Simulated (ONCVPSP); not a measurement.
# An ONCV potential for selenium, from input to tests

Aim: build the potential from the settings below, then test how well it stands in for the atom: other configurations, scattering, ghost states and the plane-wave cutoff that it needs.

Program: ONCVPSP 4.0.1. Reference atom: PBE, scalar-relativistic, spherical and spin-unpolarised. All values are calculated.

### Step 1. Starting point

The settings as typed:

```json
{"element": "selenium (Se, Z = 34)", "type": "optimised norm-conserving Vanderbilt (ONCV)", "frozen core": "[Ar]", "valence charge": "16", "reference configuration": "3d10 4s2 4p4", "partial waves": "4s: rc 1.60 bohr, ncon 5, nbas 9, qcut 5 1/bohr, 2 projectors, debl 2 Ha; 4p: rc 1.35 bohr, ncon 5, nbas 9, qcut 7 1/bohr, 2 projectors, debl 0.6 Ha; 3d: rc 0.75 bohr, ncon 5, nbas 10, qcut 17.4 1/bohr, local", "local potential": "the d channel", "core correction": "not asked for"}
```

An earlier all-electron run gives the scale for the radii.

All-electron outer shells of the reference configuration (PBE, scalar-relativistic, ld1.x):

```csv
shell,level (eV),outermost node (bohr),outermost maximum (bohr)
3s,-213.51,0.24,0.50
3p,-152.98,0.21,0.50
3d,-53.12,–,0.45
4s,-17.29,0.70,1.51
4p,-6.51,0.74,1.82
```

### Step 2. The generation run

Input file Se.dat:

```
# ATOM AND REFERENCE CONFIGURATION
# atsym  z   nc   nv     iexc    psfile
  Se 34.00    5    3        4      upf
#
#   n    l    f
    1    0    2.00
    2    0    2.00
    2    1    6.00
    3    0    2.00
    3    1    6.00
    3    2   10.00
    4    0    2.00
    4    1    4.00
#
# PSEUDOPOTENTIAL AND OPTIMIZATION
# lmax
    2
#
#   l,   rc,      ep,       ncon, nbas, qcut
    0    1.60    0.00    5    9    5.00
    1    1.35    0.00    5    9    7.00
    2    0.75    0.00    5   10   17.40
#
# LOCAL POTENTIAL
# lloc, lpopt,  rc(5),   dvloc0
    2    5    0.75    0.00
#
# VANDERBILT-KLEINMAN-BYLANDER PROJECTORs
# l, nproj, debl
    0    2    2.00
    1    2    0.60
    2    0    3.40
#
# MODEL CORE CHARGE
# icmod, fcfact, rcfact
    0    0.00    0.00
#
# LOG DERIVATIVE ANALYSIS
# epsh1, epsh2, depsh
   -3.00    5.00    0.02
#
# OUTPUT GRID
# rlmax, drl
    6.00    0.01
#
# TEST CONFIGURATIONS
# ncnf
    4
# nvcnf
#   n    l    f
    3
    3    2   10.00
    4    0    2.00
    4    1    3.00
#
    3
    3    2   10.00
    4    0    2.00
    4    1    2.00
#
    3
    3    2   10.00
    4    0    2.00
    4    1    1.00
#
    3
    3    2    9.00
    4    0    2.00
    4    1    4.00
#
```

Command:

```sh
$ oncvpsp.x < Se.dat > Se.out
```

What the program wrote to Se.out (without the consistency checks and plot data):

```text
ONCVPSP  (Optimized Norm-Conservinng Vanderbilt PSeudopotential)
scalar-relativistic version 4.0.1

#   n    l    f        energy (Ha)
    1    0    2.00    -4.5955541E+02
    2    0    2.00    -5.9063462E+01
    2    1    6.00    -5.1949331E+01
    3    0    2.00    -7.8464607E+00
    3    1    6.00    -5.6219110E+00
    3    2   10.00    -1.9523039E+00
    4    0    2.00    -6.3530042E-01
    4    1    4.00    -2.3929200E-01

Reference configufation results
  iterations    24
  all-electron total energy (Ha)   -2.42996348D+03

Begin loop to  construct optimized pseudo wave functions
and semi-local pseudopoentials for all angular momenta

   Wellstate for l =  0  n =  6
     eigenvalue =   1.3647
     asymptotic potential =   1.8647
     half-point radius =  4.4694

Calculating optimized projector #   1

 for l=   0

    Fraction of norm inside rc  0.429210
    Optimizing pswf for qcut=   4.99 a_B^-1,  ecut=  12.45 Ha
    Residual kinetic energy error=  4.78D-04 Ha

    Energy error per electron        Cutoff
         Ha          eV             Ha
         0.01000     0.27211        8.35
         0.00100     0.02721       11.47
         0.00010     0.00272       22.38
         0.00001     0.00027       66.35

Calculating optimized projector #   2

 for l=   0

    Fraction of norm inside rc  0.084056
    Optimizing pswf for qcut=   4.99 a_B^-1,  ecut=  12.45 Ha
    Residual kinetic energy error=  7.62D-04 Ha

    Energy error per electron        Cutoff
         Ha          eV             Ha
         0.01000     0.27211        8.31
         0.00100     0.02721       11.98
         0.00010     0.00272       81.21
         0.00001     0.00027      113.02

   Wellstate for l =  1  n =  5
     eigenvalue =   0.3607
     asymptotic potential =   0.8607
     half-point radius =  5.9464

Calculating optimized projector #   1

 for l=   1

    Fraction of norm inside rc  0.128472
    Optimizing pswf for qcut=   7.01 a_B^-1,  ecut=  24.59 Ha
    Residual kinetic energy error=  2.90D-03 Ha

    Energy error per electron        Cutoff
         Ha          eV             Ha
         0.01000     0.27211       14.49
         0.00100     0.02721       73.70
         0.00010     0.00272      136.85
         0.00001     0.00027      153.68

Calculating optimized projector #   2

 for l=   1

    Fraction of norm inside rc  0.056747
    Optimizing pswf for qcut=   7.01 a_B^-1,  ecut=  24.59 Ha
    Residual kinetic energy error=  4.97D-04 Ha

    Energy error per electron        Cutoff
         Ha          eV             Ha
         0.01000     0.27211        2.91
         0.00100     0.02721       12.68
         0.00010     0.00272      152.37
         0.00001     0.00027      184.98

Calculating optimized projector #   1

 for l=   2

    Fraction of norm inside rc  0.719562
    Optimizing pswf for qcut=  17.38 a_B^-1,  ecut= 151.00 Ha
    Residual kinetic energy error=  1.84D-03 Ha

    Energy error per electron        Cutoff
         Ha          eV             Ha
         0.01000     0.27211      132.81
         0.00100     0.02721      197.93
         0.00010     0.00272      624.07
         0.00001     0.00027      701.16

Construct Vanderbilt / Kleinmman-Bylander projectors

B matrix Hermiticity error, ll=   0
   1   2   -1.3017E-04

  Orthonormal projector coefficients  2.0276E+01  2.1759E+00

B matrix Hermiticity error, ll=   1
   1   2    2.2017E-05

  Orthonormal projector coefficients -1.0105E+02  9.1479E+00

Pseudoatom total energy -129.720036

Diagnostic tests using Vanderbilt-Kleinman-Bylander pseudopotentials
  1 or more projectors used as specified by nproj input data

   l    rcore       rmatch      e in        delta e   norm test  slope test

   0   1.6031557   1.6518310  -0.6353004  -0.0000049   1.0000488   1.0000765
   0   1.6031557   1.6518310   1.3646996   0.0000011   1.0002587   1.0002587

   1   1.3559143   1.3970828  -0.2392920   0.0000070   1.0000458   1.0000345
   1   1.3559143   1.3970828   0.3607080   0.0000242   1.0001877   1.0001877

   2   0.7544494   0.7773561  -1.9523039  -0.0000420   0.9999960   1.0000450

 Testing for bound ghosts
   n   l    E NL Schr. Eq   E Basis Diag.   E Cutoff

       0                      -24.825605    135.12  WARNING - GHOST(-)
   1   0       -0.635305       -0.632126    135.12

       1                      -52.279121    213.32  WARNING - GHOST(-)
       1                       -4.772721    213.32  WARNING - GHOST(-)
   2   1       -0.239285       -0.185013    213.32

 Testing for highly-localized positive-energy ghosts
       l    <radius>/rc     E Basis Diag.   E Cutoff

       0        0.638215        5.170183    135.12  WARNING - GHOST(+)

       1        0.479410       76.653829    213.32  WARNING - GHOST(+)

Test configuration 0

   n   l     f        eae           eps        diff
   1   0  2.0000 -459.55540933
   2   0  2.0000  -59.06346228
   2   1  6.0000  -51.94933099
   3   0  2.0000   -7.84646070
   3   1  6.0000   -5.62191104
   3   2 10.0000   -1.95230395   -1.95234599   -4.20D-05
   4   0  2.0000   -0.63530042   -0.63530531   -4.89D-06
   4   1  4.0000   -0.23929200   -0.23928498    7.02D-06

    Total energies and differences
      AE_ref= -2.42996348D+03  AE_tst= -2.42996348D+03  dif=  0.00D+00
      PS_ref= -1.29720036D+02  PS_tst= -1.29720036D+02  dif=  1.99D-13
      PSP excitation error= -1.99D-13

Test configuration 1

   n   l     f        eae           eps        diff
   1   0  2.0000 -459.94626711
   2   0  2.0000  -59.45124352
   2   1  6.0000  -52.33751397
   3   0  2.0000   -8.23244357
   3   1  6.0000   -6.00783338
   3   2 10.0000   -2.33760164   -2.33664038    9.61D-04
   4   0  2.0000   -0.98705246   -0.98708125   -2.88D-05
   4   1  3.0000   -0.56618812   -0.56619627   -8.15D-06

    Total energies and differences
      AE_ref= -2.42996348D+03  AE_tst= -2.42956493D+03  dif=  3.99D-01
      PS_ref= -1.29720036D+02  PS_tst= -1.29321423D+02  dif=  3.99D-01
      PSP excitation error= -6.34D-05

Test configuration 2

   n   l     f        eae           eps        diff
   1   0  2.0000 -460.40626776
   2   0  2.0000  -59.90500246
   2   1  6.0000  -52.79205652
   3   0  2.0000   -8.68249154
   3   1  6.0000   -6.45771085
   3   2 10.0000   -2.78616712   -2.78289542    3.27D-03
   4   0  2.0000   -1.38307407   -1.38304559    2.85D-05
   4   1  2.0000   -0.93578866   -0.93575798    3.07D-05

    Total energies and differences
      AE_ref= -2.42996348D+03  AE_tst= -2.42881713D+03  dif=  1.15D+00
      PS_ref= -1.29720036D+02  PS_tst= -1.28573513D+02  dif=  1.15D+00
      PSP excitation error= -1.80D-04

Test configuration 3

   n   l     f        eae           eps        diff
   1   0  2.0000 -460.92534538
   2   0  2.0000  -60.41417354
   2   1  6.0000  -53.30244946
   3   0  2.0000   -9.18567668
   3   1  6.0000   -6.96057891
   3   2 10.0000   -3.28692252   -3.27956616    7.36D-03
   4   0  2.0000   -1.81255605   -1.81210702    4.49D-04
   4   1  1.0000   -1.33821102   -1.33782515    3.86D-04

    Total energies and differences
      AE_ref= -2.42996348D+03  AE_tst= -2.42768273D+03  dif=  2.28D+00
      PS_ref= -1.29720036D+02  PS_tst= -1.27439094D+02  dif=  2.28D+00
      PSP excitation error= -1.96D-04

Test configuration 4

   n   l     f        eae           eps        diff
   1   0  2.0000 -460.48206780
   2   0  2.0000  -60.04330479
   2   1  6.0000  -52.92534320
   3   0  2.0000   -8.69605416
   3   1  6.0000   -6.46268524
   3   2  9.0000   -2.78063887   -2.83575420   -5.51D-02
   4   0  2.0000   -1.08828825   -1.08477640    3.51D-03
   4   1  4.0000   -0.63421875   -0.63222317    2.00D-03

    Total energies and differences
      AE_ref= -2.42996348D+03  AE_tst= -2.42760819D+03  dif=  2.36D+00
      PS_ref= -1.29720036D+02  PS_tst= -1.27337926D+02  dif=  2.38D+00
      PSP excitation error= -2.68D-02
```

Run time: 6.7 s. Hardware: 1 thread of Intel Xeon Platinum 8259CL at 2.50GHz, shared host.

All-electron and pseudo partial waves u(r) = r·R(r), from the program's wave files:

| r (bohr) | 4s AE | 4s PS | 4p AE | 4p PS |
| --- | --- | --- | --- | --- |
| 0.080 | 0.1275 | 0.0027 | 0.1780 | 0.0040 |
| 0.160 | 0.2211 | 0.0087 | 0.1161 | 0.0176 |
| 0.240 | -0.0295 | 0.0211 | -0.0794 | 0.0421 |
| 0.320 | -0.2779 | 0.0427 | -0.2368 | 0.0739 |
| 0.400 | -0.3948 | 0.0754 | -0.3062 | 0.1067 |
| 0.480 | -0.3811 | 0.1200 | -0.2963 | 0.1378 |
| 0.560 | -0.2780 | 0.1758 | -0.2318 | 0.1701 |
| 0.640 | -0.1269 | 0.2413 | -0.1359 | 0.2065 |
| 0.720 | 0.0410 | 0.3140 | -0.0261 | 0.2447 |
| 0.800 | 0.2056 | 0.3916 | 0.0861 | 0.2800 |
| 0.880 | 0.3555 | 0.4713 | 0.1934 | 0.3132 |
| 0.960 | 0.4850 | 0.5501 | 0.2917 | 0.3515 |
| 1.040 | 0.5920 | 0.6245 | 0.3792 | 0.4010 |
| 1.120 | 0.6768 | 0.6908 | 0.4550 | 0.4600 |
| 1.200 | 0.7410 | 0.7460 | 0.5193 | 0.5198 |
| 1.280 | 0.7868 | 0.7881 | 0.5727 | 0.5727 |
| 1.360 | 0.8164 | 0.8166 | 0.6159 | 0.6159 |
| 1.440 | 0.8321 | 0.8321 | 0.6498 | 0.6497 |
| 1.520 | 0.8363 | 0.8362 | 0.6753 | 0.6753 |
| 1.600 | 0.8306 | 0.8305 | 0.6932 | 0.6932 |
| 1.680 | 0.8171 | 0.8170 | 0.7046 | 0.7046 |
| 1.760 | 0.7973 | 0.7972 | 0.7102 | 0.7101 |
| 1.840 | 0.7726 | 0.7725 | 0.7107 | 0.7107 |
| 1.920 | 0.7442 | 0.7442 | 0.7071 | 0.7070 |
| 2.000 | 0.7133 | 0.7133 | 0.6998 | 0.6998 |
| 2.080 | 0.6807 | 0.6806 | 0.6895 | 0.6895 |

### Step 3. Transferability, from the output's test configurations

Energies count from the reference configuration 3d10 4s2 4p4; the error is all-electron less pseudo.

```csv
valence configuration,charge,ΔE all-electron (eV),error AE − PS (meV)
3d10 4s2 4p3,+1,10.845,-1.7
3d10 4s2 4p2,+2,31.194,-4.9
3d10 4s2 4p1,+3,62.062,-5.3
3d9 4s2 4p4,+1,64.091,-729
```

### Step 4. Logarithmic derivatives

Taken from the files of the generation run. The phase is arctan(r·R′/R) of the radial function R, unwrapped, with energies in Ha. A pole is an energy at which the radial function vanishes at the test radius. The pseudo phase is shifted by a multiple of π to meet the all-electron one at the reference energy. Levels narrower than the energy grid can be missing from the poles. The last column is the largest difference on the grid between −0.5 and +0.5 Ha.

| channel | radius (bohr) | reference (Ha) | poles AE | poles PS | window around the reference with phases within 0.05 rad (Ha) | largest difference near zero (rad) |
| --- | --- | --- | --- | --- | --- | --- |
| s | 1.62 | -0.64 | 2.02 | 2.01 | below 4.3 | 0.000 |
| p | 1.37 | -0.24 | none | none | the whole range | 0.000 |
| d | 0.76 | -1.95 | 1.70 | 1.97 | below 4.8 | 0.008 |

Phases (rad) along the scan:

| E (Ha) | d AE | d PS | s AE | s PS |
| --- | --- | --- | --- | --- |
| -2.98 | 2.331 | 2.335 | 1.062 | 1.060 |
| -2.54 | 2.179 | 2.180 | 0.944 | 0.942 |
| -2.10 | 2.057 | 2.057 | 0.742 | 0.740 |
| -1.66 | 1.958 | 1.958 | 0.367 | 0.365 |
| -1.22 | 1.877 | 1.878 | -0.237 | -0.238 |
| -0.78 | 1.810 | 1.813 | -0.787 | -0.787 |
| -0.34 | 1.754 | 1.758 | -1.102 | -1.102 |
| 0.10 | 1.705 | 1.712 | -1.276 | -1.276 |
| 0.54 | 1.663 | 1.672 | -1.383 | -1.383 |
| 0.98 | 1.625 | 1.637 | -1.457 | -1.457 |
| 1.42 | 1.591 | 1.606 | -1.512 | -1.512 |
| 1.86 | 1.560 | 1.578 | -1.556 | -1.557 |
| 2.30 | 1.530 | 1.552 | -1.596 | -1.596 |
| 2.74 | 1.503 | 1.528 | -1.633 | -1.634 |
| 3.18 | 1.476 | 1.506 | -1.670 | -1.673 |
| 3.62 | 1.450 | 1.484 | -1.710 | -1.720 |
| 4.06 | 1.424 | 1.464 | -1.758 | -1.785 |
| 4.50 | 1.399 | 1.444 | -1.819 | -1.921 |
| 4.94 | 1.372 | 1.424 | -1.906 | -3.077 |

### Step 5. Convergence and ghost test

From the same output: the cutoffs (Ha) at which the residual kinetic energy of the hardest occupied pseudo-wave falls to 1 and 0.1 mHa per electron are 198 Ha and 624 Ha.

The program's own ghost test: GHOST(-) flagged for s at -675.5 eV, p at -1422.6 eV, p at -129.9 eV; GHOST(+) flagged for s at 140.7 eV, p at 2085.9 eV.

Cutoff (Ha) at which the first wave of each channel reaches a given error (Ha per electron):

| error | s | p | d |
| --- | --- | --- | --- |
| 1.0e-02 | 8.4 | 14.5 | 132.8 |
| 3.2e-03 | 10.0 | 24.0 | 144.3 |
| 1.0e-03 | 11.5 | 73.7 | 197.9 |
| 3.2e-04 | 13.8 | 123.6 | 447.0 |
| 1.0e-04 | 22.4 | 136.9 | 624.1 |
| 3.2e-05 | 40.2 | 145.8 | 668.9 |
| 1.0e-05 | 66.4 | 153.7 | 701.2 |

### Step 6. What came out

| quantity | value |
| --- | --- |
| cutoffs for 1 and 0.1 mHa per electron, occupied waves | 198 Ha and 624 Ha |
| bound ghosts | s at -675.54 eV, p at -1422.59 eV, p at -129.87 eV |
| GHOST(+) flags | s at 141 eV, p at 2086 eV |
| largest test error (AE − PS) | -729 meV, for 3d9 4s2 4p4 |
| largest phase difference near zero energy, channels read | 0.008 rad |

In words: A bound ghost (s, p) makes it unfit for use: electrons can fall into a state that the atom doesn't have. Close by lies the frozen 2p level (-1413.6 eV). The worst unpolarised test, 3d9 4s2 4p4, is off by 729 meV on 64.1 eV; by total energies transferability rates as poor. That test lies far up in energy; among those under 40 eV, nearer to bonding, the largest error is 4.9 meV. By its cutoff, 198 Ha for the looser tolerance, it is very hard. The tighter tolerance needs 624 Ha, and converged work needs a cutoff nearer that. At the looser tolerance the 3d wave is the slowest; 4p needs 74 Ha. Near zero energy the phases of the channels with partial waves agree within 0.008 rad. The program also flags highly localised states, GHOST(+) (s, p).
